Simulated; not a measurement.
**LaP (rocksalt): a single-point run**

The task is a single-point run on LaP (rocksalt). The structure is shown as the input types it.

Method: DFT PBE, scalar-relativistic, plane waves, PAW.

## 1. The starting structure

The structure is cubic, space group Fm-3m (No. 225). Conventional cell: a = 6.053 Å, b = 6.053 Å, c = 6.053 Å, α = 90.00°, β = 90.00°, γ = 90.00°. Around La (site symmetry m-3m) lie 6 P at 3.03 Å. Around P (site symmetry m-3m) lie 6 La at 3.03 Å.

Structure file:

```
CELL_PARAMETERS angstrom
0.00000 3.02653 3.02653
3.02653 0.00000 3.02653
3.02653 3.02653 0.00000
ATOMIC_POSITIONS crystal
La 0.50000 0.50000 0.50000
P 0.00000 0.00000 0.00000
```

## 2. The calculation

Input file input.yaml:

```yaml
crystal:
  lattice:
    - [0.0, 3.0265318029, 3.0265318029]
    - [3.0265318029, 0.0, 3.0265318029]
    - [3.0265318029, 3.0265318029, 0.0]
  atoms:
    - { symbol: La, position: [0.5, 0.5, 0.5] }
    - { symbol: P, position: [0.0, 0.0, 0.0] }
basis:
  ecutwfc: "400 K"
  ecutrho_ratio: 4
kpoints:
  mp_grid: { grid: [10, 10, 10] }
hamiltonian:
  xc: pbe
scf:
  occupations: { method: gaussian, width: 0.05 }
  max_iter: 50
output:
  forces: true
  stress: true
```

The run is started by

```
$ dft run input.yaml --threads 2 --pin off --max-ram 3072MiB --backend cpu --events-out ev --progress --plain --runs-dir out
```

**Question.** How will this run end, and is anything wrong with its input?

The run ended at the input check. Its message: «inconsistent input (basis.ecutwfc, kpoints): the smallest per-k basis holds n_pw = 0 plane waves (k-point 1, counted from 0 among those solved) but the deck needs at least 9 band(s) per channel ...»

The suspect setting: basis.ecutwfc is 400 K. The unit is at fault. At this value the smallest basis holds 0 plane waves, fewer than the 9 bands to be solved.

What to do: set basis.ecutwfc to 420.

Run time: the run behind this (2 atoms in its input) lasted 0.08 s of wall time on 2 threads of Arm Neoverse N1, with a peak memory of 0.076 GiB. The host was shared, so the time is rough. The program was a development build.
